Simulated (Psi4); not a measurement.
**CH2F3Si (SMILES [CH2][Si](F)(F)F) at UHF/def2-SVP**

What is the energy change on altering one bond length of CH2F3Si at UHF/def2-SVP? The job is set up through a Python script.

Program for the calculation: Psi4 1.11.

2 further runs of the same task are left out: 2 set aside as unsound or not needed.

## Step 1: The system as given

CH2F3Si has 7 atoms, charge 0, and is taken as a doublet. As SMILES, `[CH2][Si](F)(F)F`. The shape is that of a PBE0-D4/def2-TZVP optimisation.

Bond lengths: C1–Si2 1.812 Å, Si2–F3 1.577 Å, Si2–F4 1.578 Å, Si2–F5 1.577 Å, C1–H6 1.084 Å, C1–H7 1.084 Å. Angles: C1–Si2–F3 111.1°, C1–Si2–F4 112.7°, C1–Si2–F5 111.2°, F3–Si2–F4 106.8°, F3–Si2–F5 108.2°, F4–Si2–F5 106.7°, Si2–C1–H6 122.2°, Si2–C1–H7 122.2°, H6–C1–H7 115.6°.

## Step 2: Energy and forces at UHF/def2-SVP

ch2f3si.py reads:

```python
import psi4

psi4.set_memory('2200 MB')
psi4.set_num_threads(1)
psi4.set_output_file('run.log', False)

geom = psi4.geometry("""
0 2
C
Si 1 1.811516
F 2 1.576555 1 111.05376
F 2 1.577975 3 106.80421 1 123.20232
F 2 1.576655 3 108.20302 4 114.51359
H 1 1.084033 2 122.16648 3 27.94633
H 1 1.084079 6 115.63589 2 -178.96505
symmetry c1
no_reorient
no_com
""")

options = {'basis': 'def2-SVP', 'reference': 'uhf', 'puream': True, 'e_convergence': 1e-09, 'd_convergence': 1e-08, 'scf_type': 'pk', 'maxiter': 100}
psi4.set_options(options)

e = psi4.gradient('hf')
print('gradient / Eh bohr^-1')
print(e.np.round(6))
```

On the command line:

```console
python ch2f3si.py
```

run.log:

```text
[...]
  Running in c1 symmetry.
[...]
  Nuclear repulsion =  252.903408551462377
[...]
  Multiplicity = 2
[...]
  Nalpha       = 25
  Nbeta        = 24
[...]
    Number of basis functions: 84
[...]
   @UHF iter   1:  -625.99005905191996   -1.08085e+00   5.68160e-03 ADIIS/DIIS
[...]
   @UHF iter  13:  -626.08271752963969   -7.61702e-12   6.48613e-09 DIIS
[...]
   @S^2 Observed:                7.589179921E-01
[...]
    Orbital Energies [Eh]
    ---------------------
    Alpha Occupied:
       1A    -68.892811     2A    -26.305105     3A    -26.304926
       4A    -26.303128     5A    -11.276140     6A     -6.249061
       7A     -4.362712     8A     -4.362697     9A     -4.359515
      10A     -1.612631    11A     -1.582246    12A     -1.580537
      13A     -0.982966    14A     -0.815430    15A     -0.748185
      16A     -0.747360    17A     -0.722556    18A     -0.696396
      19A     -0.695042    20A     -0.669944    21A     -0.667265
      22A     -0.650546    23A     -0.615136    24A     -0.566681
      25A     -0.439162
    Alpha Virtual:
[...]
  @UHF Final Energy:  -626.08271752963969
   => Energetics <=
    Nuclear Repulsion Energy =            252.9034085514623769
    One-Electron Energy =               -1374.1571228702605367
    Two-Electron Energy =                 495.1709967891584370
    Total Energy =                       -626.0827175296396945
  UHF NO Occupations:
  HONO-2 :   23  A 1.9991923
  HONO-1 :   24  A 1.9969374
[...]
 Multipole Moments:
 ------------------------------------------------------------------------------------
     Multipole            Electronic (a.u.)      Nuclear  (a.u.)        Total (a.u.)
 ------------------------------------------------------------------------------------
 L = 1.  Multiply by 2.5417464519 to convert [e a0] to [Debye]
 Dipole X            :          0.0125590           -0.0166382           -0.0040792
 Dipole Y            :         -0.0069763            0.0085822            0.0016060
 Dipole Z            :          5.0358504           -6.0621498           -1.0262993
 Magnitude           :                                                    1.0263087
[...]
  -Total Gradient:
     Atom            X                  Y                   Z
    ------   -----------------  -----------------  -----------------
       1       -0.000029160920     0.000003720875     0.004745163521
       2        0.000324772141    -0.000196135450     0.006143736869
       3       -0.000052061127     0.007408999771    -0.003708179036
       4        0.006173450997    -0.003524913116    -0.003872327422
       5       -0.006399918129    -0.003713375712    -0.003729292931
       6        0.000006625646     0.000034052095     0.000206412544
       7       -0.000023708608    -0.000012348461     0.000214486455
[...]
```

The script printed:

```text
gradient / Eh bohr^-1
[[-2.900e-05  4.000e-06  4.745e-03]
 [ 3.250e-04 -1.960e-04  6.144e-03]
 [-5.200e-05  7.409e-03 -3.708e-03]
 [ 6.173e-03 -3.525e-03 -3.872e-03]
 [-6.400e-03 -3.713e-03 -3.729e-03]
 [ 7.000e-06  3.400e-05  2.060e-04]
 [-2.400e-05 -1.200e-05  2.140e-04]]
```

It took 3.6 s on 1 thread of Intel Xeon 6975P-C (Granite Rapids), shared host; peak memory 0.28 GiB.

## Step 3: The distorted shape at the same level

run.py reads:

```python
import psi4

psi4.set_memory(2200000000)
psi4.set_num_threads(1)
psi4.core.set_output_file('output.dat', False)

m = psi4.geometry("""
0 2
C     -1.48384886     0.65059680     0.86421522
Si     0.66042338    -0.60153573    -1.49227326
F     -0.15877290     0.22880993    -4.23369895
F      0.75963400    -3.58182280    -1.48773791
F      3.44587968     0.34748473    -1.02569988
H     -3.44784122     1.05594305     0.44601883
H     -0.71885182     1.12079656     3.37146038
units au
symmetry c1
no_reorient
no_com
""")

psi4.set_options({
    'basis': 'def2-SVP',
    'reference': 'uhf',
    'puream': True,
    'e_convergence': 1e-09,
    'd_convergence': 1e-08,
    'scf_type': 'pk',
    'maxiter': 100,
})

energy_value, wavefunction = psi4.gradient('hf', return_wfn=True)
psi4.oeprop(wavefunction, 'WIBERG_LOWDIN_INDICES', 'MAYER_INDICES', 'DIPOLE')
print('gradient / Eh bohr^-1')
print(energy_value.np.round(6))
print(f'energy = {wavefunction.energy():.10f} Eh')
```

On the command line:

```console
python run.py
```

output.dat:

```text
[...]
  Running in c1 symmetry.
[...]
  Nuclear repulsion =  251.663441711136869
[...]
  Multiplicity = 2
[...]
  Nalpha       = 25
  Nbeta        = 24
[...]
    Number of basis functions: 84
[...]
   @UHF iter   1:  -625.94380132225137   -1.18239e+00   5.65065e-03 DIIS/ADIIS
[...]
   @UHF iter  16:  -626.03983077053294   -1.36424e-12   3.52317e-09 DIIS
[...]
   @S^2 Observed:                7.747745503E-01
[...]
    Orbital Energies [Eh]
    ---------------------
    Alpha Occupied:
       1A    -68.895813     2A    -26.307452     3A    -26.304797
       4A    -26.304224     5A    -11.304139     6A     -6.251776
       7A     -4.365449     8A     -4.365430     9A     -4.362329
      10A     -1.613675    11A     -1.583493    12A     -1.581225
      13A     -0.964089    14A     -0.813577    15A     -0.748964
      16A     -0.748208    17A     -0.720920    18A     -0.696979
      19A     -0.695975    20A     -0.669758    21A     -0.668097
      22A     -0.651471    23A     -0.589054    24A     -0.530581
      25A     -0.444541
    Alpha Virtual:
[...]
  @UHF Final Energy:  -626.03983077053294
   => Energetics <=
    Nuclear Repulsion Energy =            251.6634417111368691
    One-Electron Energy =               -1371.6616340260541165
    Two-Electron Energy =                 493.9583615443843883
    Total Energy =                       -626.0398307705329444
  UHF NO Occupations:
  HONO-2 :   23  A 1.9977460
  HONO-1 :   24  A 1.9906103
[...]
  -Total Gradient:
     Atom            X                  Y                   Z
    ------   -----------------  -----------------  -----------------
       1       -0.024504647190    -0.018853411497    -0.093681192125
       2       -0.000696117490    -0.001211926845    -0.007111892330
       3        0.002146041832    -0.002149689939     0.007194879139
       4       -0.000285428723     0.007415679113     0.000559570324
       5       -0.007367820053    -0.002166619658    -0.000068624465
       6        0.000663195932    -0.001581484109    -0.005100938669
       7        0.030044775691     0.018547452933     0.098208198125
[...]
 Multipole Moments:
 ------------------------------------------------------------------------------------
     Multipole            Electronic (a.u.)      Nuclear  (a.u.)        Total (a.u.)
 ------------------------------------------------------------------------------------
 L = 1.  Multiply by 2.5417464519 to convert [e a0] to [Debye]
 Dipole X            :        -33.2455806           32.5968081           -0.6487724
 Dipole Y            :         29.7554772          -29.3909331            0.3645441
 Dipole Z            :         73.2893547          -72.6132858            0.6760689
 Magnitude           :                                                    1.0054189
[...]
```

On the terminal:

```text
gradient / Eh bohr^-1
[[-2.4505e-02 -1.8853e-02 -9.3681e-02]
 [-6.9600e-04 -1.2120e-03 -7.1120e-03]
 [ 2.1460e-03 -2.1500e-03  7.1950e-03]
 [-2.8500e-04  7.4160e-03  5.6000e-04]
 [-7.3680e-03 -2.1670e-03 -6.9000e-05]
 [ 6.6300e-04 -1.5810e-03 -5.1010e-03]
 [ 3.0045e-02  1.8547e-02  9.8208e-02]]
energy = -626.0398307705 Eh
```

It took 3.6 s on 1 thread of Intel Xeon 6975P-C (Granite Rapids), shared host; peak memory 0.28 GiB.

## Step 4: Outcome

Level: UHF/def2-SVP.

```
                                                         quantity          value
                                        first shape: total energy  -626.08272 Eh
                                       first shape: dipole moment         2.61 D
                  first shape: HOMO energy (highest over α and β)      -11.95 eV
                   first shape: LUMO energy (lowest over α and β)        1.60 eV
                                                first shape: ⟨S²⟩          0.759
                            first shape: largest force on an atom     0.426 eV/Å
                                    distorted shape: total energy  -626.03983 Eh
                                   distorted shape: dipole moment         2.56 D
              distorted shape: HOMO energy (highest over α and β)      -12.10 eV
               distorted shape: LUMO energy (lowest over α and β)        1.62 eV
                                            distorted shape: ⟨S²⟩          0.775
                        distorted shape: largest force on an atom     5.367 eV/Å
energy change with the C1–H7 bond stretched from 1.084 to 1.409 Å       1.167 eV
```

In words: With the C1–H7 bond stretched from 1.084 to 1.409 Å the energy rises by 1.17 eV (113 kJ/mol). The first shape isn't relaxed at this level, so the change isn't measured from a minimum. The largest force (first shape) is 0.43 eV/Å: the shape isn't a stationary point for this species at this level.
